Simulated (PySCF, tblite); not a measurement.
**CH10N2OSi3: geometry, infrared bands and NMR shifts**

What infrared bands and NMR shifts should CH10N2OSi3 (`N[Si@@H](C=O)N([SiH3])[SiH3]`) show?

The runs use tblite 0.8.0 and PySCF 2.14.0, with density-fitted response routines of our own; the level of theory stands in each step. All values are computed, except where a source is named. Atoms count from 0, in the outputs and in this text.

## 1. The starting structure

17 atoms, charge 0, multiplicity 1; geometry from: force field or distance geometry start.

Bonds of the start (Å): N0–Si1 1.71, Si1–C2 1.88, C2–O3 1.24, Si1–N4 1.68, N4–Si5 1.69, N4–Si6 1.71, N0–H7 1.02, N0–H8 1.02, Si1–H9 1.49, C2–H10 1.09, Si5–H11 1.48, Si5–H12 1.49, Si5–H13 1.47, Si6–H14 1.47, Si6–H15 1.48, Si6–H16 1.48.

## 2. Geometry optimisation with GFN2-xTB

The job: settings as JSON, then the geometry in Å.

```
{"job": {"kind": "relax", "xc": "GFN2-xTB", "basis": "xTB"}, "charge": 0, "multiplicity": 1}
N      1.326800    -1.969200    -0.386300
Si     0.937900    -0.494100     0.378500
C      2.057900     0.949700    -0.062000
O      2.120700     1.329200    -1.239100
N     -0.721700    -0.439500     0.128000
Si    -1.454700     0.412200     1.392000
Si    -1.121300     0.362700    -1.324800
H      0.532400    -2.580300    -0.225900
H      1.348200    -1.806200    -1.388400
H      1.171500    -0.839300     1.813800
H      2.601100     1.421200     0.758700
H     -0.831800     1.749000     1.550000
H     -1.266400    -0.342100     2.663200
H     -2.904000     0.540200     1.167200
H     -0.450300    -0.310900    -2.449700
H     -2.583000     0.228000    -1.533800
H     -0.770400     1.801300    -1.251300
```

The run is started by

```sh
$ OMP_NUM_THREADS=1 python probes_run.py task.json out
```

The driver reads the jobs from task.json and runs them one after another.

What it wrote:

```text
step      E/eV     max force
  0    -608.03655    3.076
  1    -608.30707    2.909
  2    -608.44302    1.292
  3    -608.51329    1.077
  4    -608.66098    0.568
  5    -608.69033    0.541
  6    -608.74646    0.492
  7    -608.79509    0.491
  8    -608.84377    0.489
  9    -608.87946    0.485
 10    -608.91410    0.546
 11    -608.94692    0.422
 12    -608.97572    0.357
 13    -608.99310    0.259
 14    -609.00258    0.205
 15    -609.01051    0.204
 16    -609.01774    0.235
 17    -609.02360    0.210
 18    -609.02821    0.150
 19    -609.03181    0.136
 20    -609.03441    0.132
 21    -609.03627    0.143
 22    -609.03786    0.130
 23    -609.03941    0.095
 24    -609.04071    0.084
 25    -609.04169    0.082
 26    -609.04261    0.091
 27    -609.04375    0.106
 28    -609.04511    0.102
 29    -609.04636    0.084
 30    -609.04740    0.092
 31    -609.04833    0.074
 32    -609.04919    0.082
 33    -609.05002    0.072
 34    -609.05078    0.079
 35    -609.05158    0.096
 36    -609.05264    0.104
 37    -609.05401    0.088
 38    -609.05520    0.074
 39    -609.05588    0.062
 40    -609.05628    0.048
 41    -609.05672    0.052
 42    -609.05737    0.052
 43    -609.05809    0.064
 44    -609.05860    0.069
 45    -609.05891    0.057
 46    -609.05917    0.040
 47    -609.05951    0.050
 48    -609.05985    0.042
 49    -609.06008    0.045
 50    -609.06025    0.044
 51    -609.06043    0.037
 52    -609.06069    0.043
 53    -609.06098    0.039
 54    -609.06125    0.040
 55    -609.06152    0.044
 56    -609.06189    0.053
 57    -609.06253    0.070
 58    -609.06344    0.069
 59    -609.06423    0.060
 60    -609.06473    0.055
 61    -609.06507    0.051
 62    -609.06539    0.063
 63    -609.06585    0.058
 64    -609.06698    0.072
 65    -609.06760    0.065
 66    -609.06825    0.095
 67    -609.06877    0.061
 68    -609.06926    0.094
 69    -609.06995    0.080
 70    -609.07095    0.097
 71    -609.07226    0.104
 72    -609.07320    0.064
 73    -609.07329    0.205
 74    -609.07380    0.073
 75    -609.07406    0.037
 76    -609.07451    0.042
 77    -609.07583    0.094
 78    -609.07642    0.056
 79    -609.07675    0.047
 80    -609.07696    0.057
 81    -609.07758    0.089
 82    -609.07865    0.094
 83    -609.08025    0.093
 84    -609.08175    0.118
 85    -609.08283    0.069
 86    -609.08357    0.089
 87    -609.08461    0.106
 88    -609.08683    0.129
 89    -609.09023    0.223
 90    -609.09413    0.277
 91    -609.09760    0.281
 92    -609.10004    0.237
 93    -609.10164    0.136
 94    -609.09681    0.612
 95    -609.10454    0.078
 96    -609.10584    0.078
 97    -609.10845    0.185
 98    -609.10935    0.147
 99    -609.11033    0.119
100    -609.11159    0.088
101    -609.11507    0.189
102    -609.11683    0.161
103    -609.11823    0.073
104    -609.11904    0.076
105    -609.11962    0.060
106    -609.11998    0.057
107    -609.12035    0.053
108    -609.12084    0.051
109    -609.12149    0.066
110    -609.12211    0.050
111    -609.12253    0.049
112    -609.12273    0.033
113    -609.12286    0.035
114    -609.12303    0.032
115    -609.12333    0.055
116    -609.12373    0.069
117    -609.12414    0.058
118    -609.12443    0.030
119    -609.12461    0.033
120    -609.12479    0.038
121    -609.12510    0.047
122    -609.12563    0.060
123    -609.12647    0.073
124    -609.12757    0.084
125    -609.12877    0.097
126    -609.12994    0.085
127    -609.13082    0.053
128    -609.13125    0.036
129    -609.13144    0.032
130    -609.13159    0.034
131    -609.13180    0.045
132    -609.13217    0.055
133    -609.13284    0.050
134    -609.13338    0.035
135    -609.13359    0.038
136    -609.13384    0.045
137    -609.13418    0.054
138    -609.13464    0.053
139    -609.13500    0.037
140    -609.13528    0.044
141    -609.13564    0.044
142    -609.13619    0.069
143    -609.13687    0.071
144    -609.13764    0.071
145    -609.13838    0.079
146    -609.13953    0.087
147    -609.14076    0.077
148    -609.14224    0.116
149    -609.14370    0.136
150    -609.13740    0.247
151    -609.14573    0.092
152    -609.14678    0.078
153    -609.14824    0.174
154    -609.15038    0.066
155    -609.15164    0.072
156    -609.15421    0.110
157    -609.15567    0.084
158    -609.15659    0.062
159    -609.15715    0.082
160    -609.15788    0.110
161    -609.15903    0.093
162    -609.16027    0.121
163    -609.16171    0.094
164    -609.16430    0.135
165    -609.16551    0.084
166    -609.16679    0.084
167    -609.16880    0.176
168    -609.17075    0.088
169    -609.17179    0.080
170    -609.17283    0.105
171    -609.17363    0.112
172    -609.17389    0.052
173    -609.17414    0.042
174    -609.17431    0.047
175    -609.17457    0.038
176    -609.17487    0.057
177    -609.17522    0.088
178    -609.17562    0.081
179    -609.17599    0.041
180    -609.17626    0.058
181    -609.17649    0.079
182    -609.17671    0.066
183    -609.17691    0.034
184    -609.17709    0.031
185    -609.17729    0.053
186    -609.17749    0.058
187    -609.17768    0.043
188    -609.17786    0.026
189    -609.17800    0.032
190    -609.17813    0.029
191    -609.17821    0.024
192    -609.17829    0.018
193    -609.17836    0.026
194    -609.17844    0.022
195    -609.17851    0.014
196    -609.17856    0.014
197    -609.17860    0.015
198    -609.17863    0.015
199    -609.17865    0.012
200    -609.17867    0.011
201    -609.17869    0.009
```

The steps of the relaxation: (not every step is listed)

```csv
step,energy from step 0 (eV),largest force (eV/Å)
0,0.0000,3.0764
1,-0.2705,2.9090
2,-0.4065,1.2916
3,-0.4767,1.0769
4,-0.6244,0.5683
5,-0.6538,0.5413
6,-0.7099,0.4921
7,-0.7585,0.4914
8,-0.8072,0.4886
26,-1.0061,0.0907
44,-1.0220,0.0691
62,-1.0288,0.0627
80,-1.0404,0.0571
98,-1.0728,0.1470
116,-1.0872,0.0693
134,-1.0968,0.0352
152,-1.1102,0.0785
170,-1.1363,0.1049
188,-1.1413,0.0260
196,-1.1420,0.0137
197,-1.1420,0.0148
198,-1.1421,0.0154
199,-1.1421,0.0119
200,-1.1421,0.0114
201,-1.1421,0.0095
```

Distances of close pairs at the start and the end, largest changes first:

```csv
bond,before (Å),after (Å),change (Å)
N4–Si6,1.707,1.772,+0.065
N4–Si5,1.691,1.742,+0.051
Si1–N4,1.679,1.727,+0.047
C2–O3,1.238,1.206,-0.033
Si1–H9,1.495,1.466,-0.029
Si6–H16,1.483,1.457,-0.025
Si1–C2,1.880,1.903,+0.024
Si5–H12,1.490,1.467,-0.023
```

The end geometry stands in the next job.

## 3. Infrared spectrum with GFN2-xTB

The job: settings as JSON, then the geometry in Å.

```
{"job": {"kind": "ir", "xc": "GFN2-xTB", "basis": "xTB"}, "charge": 0, "multiplicity": 1}
N      1.381755    -1.909183     0.671581
Si     1.057369    -0.226975     0.485172
C      2.067528     0.280809    -1.045781
O      1.620021     0.992871    -1.909906
N     -0.549718     0.294165     0.128410
Si    -1.873763    -0.269909     1.109974
Si    -0.882333     1.455924    -1.167791
H      1.012399    -2.366840     1.488821
H      1.286973    -2.522527    -0.123232
H      1.617417     0.413075     1.678957
H      3.111323    -0.078035    -1.139478
H     -2.496247     0.853540     1.809040
H     -1.307951    -1.203684     2.089188
H     -2.840272    -0.969926     0.261967
H     -0.854286     0.782994    -2.462026
H     -2.284644     1.834503    -0.916507
H     -0.072569     2.651228    -0.968300
```

What it wrote:

```text
mode    cm-1     km/mol
  1      21.8      0.10
  2      57.4      1.43
  3      98.2      4.59
  4     107.2     23.27
  5     150.7      2.80
  6     179.7      2.05
  7     186.4     19.07
  8     213.0      4.46
  9     226.8      8.57
 10     261.1     24.61
 11     368.6      2.08
 12     410.4     16.54
 13     473.8     22.62
 14     548.4    272.03
 15     558.7     13.35
 16     572.8      3.47
 17     583.4    110.29
 18     590.1     43.62
 19     600.3     88.62
 20     659.9    104.78
 21     716.0     52.47
 22     746.5    212.57
 23     764.1    117.51
 24     773.6    120.89
 25     784.3    175.55
 26     803.5    242.79
 27     823.9    306.07
 28     844.8    396.73
 29     880.1     85.23
 30     885.4    137.92
 31     934.5    499.66
 32    1018.0    546.59
 33    1344.8     37.22
 34    1520.6     54.84
 35    1756.5     99.89
 36    2154.5    344.29
 37    2215.8    361.69
 38    2232.3    177.54
 39    2239.5    405.54
 40    2256.2    259.35
 41    2275.2    174.27
 42    2295.7    500.94
 43    2733.6    195.39
 44    3464.3      4.49
 45    3502.9      0.24
```

Which atoms move in the most intense modes:

```csv
cm⁻¹,km/mol,atoms
824,306.1,"H8 29 %, H7 23 %, N0 11 %"
845,396.7,"H15 33 %, H16 27 %, H14 19 %"
934,499.7,N4 63 %
1018,546.6,"N4 69 %, Si1 20 %"
2154,344.3,H15 92 %
2216,361.7,H12 90 %
2240,405.5,H13 81 %
2296,500.9,"H16 77 %, H14 17 %"
```

## 4. NMR shieldings: PBE0/pcSseg-1

Same as in step 3 but for these lines:

```diff
@@ -1,2 +1,2 @@
-{"job": {"kind": "ir", "xc": "GFN2-xTB", "basis": "xTB"}, "charge": 0, "multiplicity": 1}
+{"job": {"kind": "nmr", "xc": "PBE0", "basis": "pcSseg-1"}, "charge": 0, "multiplicity": 1}
 N      1.381755    -1.909183     0.671581
```

Level: GIAO PBE0/pcSseg-1 NMR shielding, non-relativistic, gas phase.

What it wrote:

```text
coarse grid: 15368 points
cycle   1  E = -1096.5127758335  dE =  6.587e-01  |g| = 8.640e-01  |ddm| = 3.780e+00
cycle   2  E = -1096.1168772658  dE =  3.959e-01  |g| = 1.645e+00  |ddm| = 1.870e+00
cycle   3  E = -1096.6532371644  dE = -5.364e-01  |g| = 2.088e-01  |ddm| = 1.383e+00
cycle   4  E = -1096.6606570649  dE = -7.420e-03  |g| = 8.314e-02  |ddm| = 1.872e-01
cycle   5  E = -1096.6619561420  dE = -1.299e-03  |g| = 1.730e-02  |ddm| = 7.373e-02
cycle   6  E = -1096.6620117246  dE = -5.558e-05  |g| = 8.044e-03  |ddm| = 2.212e-02
cycle   7  E = -1096.6620248512  dE = -1.313e-05  |g| = 1.443e-03  |ddm| = 6.703e-03
cycle   8  E = -1096.6620252465  dE = -3.953e-07  |g| = 4.743e-04  |ddm| = 1.784e-03
final grid: 133904 points
cycle   9  E = -1096.7055675307  dE = -6.894e-06  |g| = 1.129e-02  |ddm| = 1.898e-02
cycle  10  E = -1096.7055051856  dE =  6.235e-05  |g| = 2.135e-02  |ddm| = 1.984e-02
cycle  11  E = -1096.7055907338  dE = -8.555e-05  |g| = 2.161e-03  |ddm| = 1.374e-02
cycle  12  E = -1096.7055916300  dE = -8.962e-07  |g| = 2.575e-04  |ddm| = 1.647e-03
cycle  13  E = -1096.7055916414  dE = -1.135e-08  |g| = 1.116e-04  |ddm| = 3.220e-04
cycle  14  E = -1096.7055916439  dE = -2.559e-09  |g| = 3.642e-05  |ddm| = 1.165e-04
cycle  15  E = -1096.7055916442  dE = -2.417e-10  |g| = 1.370e-05  |ddm| = 4.128e-05
converged SCF energy = -1096.7055916442

GIAO shielding tensors (ppm)
atom      isotropic    diamagn.    paramagn.     s11        s22        s33       span
  0 N      238.542     321.145     -82.603    218.521    235.574    261.532     43.010
  1 Si     399.492     882.638    -483.146    334.928    411.146    452.401    117.473
  2 C      -66.338     257.964    -324.302   -203.085    -90.042     94.111    297.196
  3 O     -571.704     404.053    -975.757  -1563.792   -548.817    397.498   1961.290
  4 N      264.336     335.707     -71.370    222.415    279.072    291.522     69.108
  5 Si     408.906     880.814    -471.908    367.625    396.964    462.128     94.503
  6 Si     401.537     879.727    -478.189    360.317    380.811    463.484    103.168
  7 H       30.205      31.843      -1.637     23.435     27.162     40.018     16.583
  8 H       30.755      32.776      -2.021     24.649     25.976     41.639     16.990
  9 H       26.790      30.575      -3.785     21.958     26.300     32.113     10.155
 10 H       19.767      27.772      -8.005     14.171     20.455     24.675     10.504
 11 H       27.121      29.572      -2.451     23.456     25.084     32.822      9.366
 12 H       27.079      30.894      -3.815     22.896     27.143     31.197      8.301
 13 H       27.169      29.946      -2.777     23.529     25.011     32.967      9.437
 14 H       26.529      30.472      -3.943     23.556     24.026     32.006      8.449
 15 H       27.091      29.710      -2.619     23.246     26.811     31.216      7.971
 16 H       26.736      30.111      -3.375     23.902     24.384     31.920      8.018
```

Wall time 28 s (1 thread of Arm Neoverse V2, shared host); peak memory 0.9 GiB.

The references, computed at this level on geometries of the same kind, shield at (ppm): 1H TMS 31.72, 13C TMS 186.9, 29Si TMS 349.2, 15N NH3 267.7, 17O H2O 336.1. Their shielding less the atom's gives the shift. The references are single molecules in the gas phase, so shifts against H2O, NH3, PH3, H3PO4 or CFCl3 are not on the usual liquid scales and can be off by tens of ppm. Atoms listed in one row are averaged.

```csv
atoms,environment,σ (ppm),δ (ppm),δ scaled to CDCl3
C2,carbonyl carbon,-66.3,253.3,245.3
H10,hydrogen on a carbonyl carbon,19.77,11.95,11.37
H9,"hydrogen on a silicon bonded to C, 2 N",26.79,4.93,–
"H11, H12, H13, H14, H15, H16",hydrogen on a silicon bonded to N,26.95,4.76,–
"H7, H8",hydrogen on a nitrogen bonded to Si,30.48,1.24,–
N0,"nitrogen bonded to Si, 2 H",238.5,29.2,–
N4,nitrogen bonded to 3 Si,264.3,3.4,–
Si1,"silicon bonded to C, 2 N, H",399.5,-50.3,–
"Si5, Si6","silicon bonded to N, 3 H",405.2,-56.1,–
O3,carbonyl oxygen,-571.7,907.8,–
```

The scaled column applies a straight-line fit of computed shieldings to shifts measured in CDCl3 (root-mean-square error 0.16 ppm for H, 1.9 ppm for C).

The run also stored atomic charges by several schemes (e):

```csv
atoms,Mulliken,IAO,Hirshfeld,ESP fit
N0,-0.63,-0.84,-0.31,-1.12
Si1,0.94,1.07,0.40,0.77
C2,-0.02,-0.01,0.06,0.29
O3,-0.35,-0.35,-0.16,-0.39
N4,-1.09,-1.05,-0.35,-0.59
"Si5, Si6",0.68,0.75,0.33,0.44
```

Mayer bond orders: N0–Si1 1.08, Si1–C2 0.83, C2–O3 1.90, Si1–N4 0.95, N4–Si5 0.89, N4–Si6 0.82.

## 5. Results

| quantity | value |
| --- | --- |
| strongest single infrared mode (GFN2-xTB) | 1018 cm⁻¹, 547 km/mol |
| zero-point energy (GFN2-xTB) | 67.0 kcal/mol |
| 13C shifts against TMS (PBE0/pcSseg-1) | 253.3 ppm |
| 1H shifts against TMS (PBE0/pcSseg-1, means over atoms taken as alike) | 11.95, 4.93, 4.76, 1.24 ppm |
| 15N shifts against NH3 (PBE0/pcSseg-1) | 29.2, 3.4 ppm |
| 29Si shifts against TMS (PBE0/pcSseg-1, means over atoms taken as alike) | -50.3, -56.1 ppm |
| 17O shifts against H2O (PBE0/pcSseg-1) | 907.8 ppm |

**Reading.** Over 201 steps the energy fell by 1.142 eV; of the close pairs, N4–Si6 changed most, 1.707 to 1.772 Å. No mode is imaginary among the 45: a minimum at this level. The strongest single mode, at 1018 cm⁻¹, moves mainly N4. GFN2-xTB is a fitted tight-binding method: band positions and strengths are rough. Its intensities can rank the bands wrongly. At PBE0/pcSseg-1: The widest tensor belongs to O3: span 1961 ppm, with a paramagnetic part of -976 ppm.
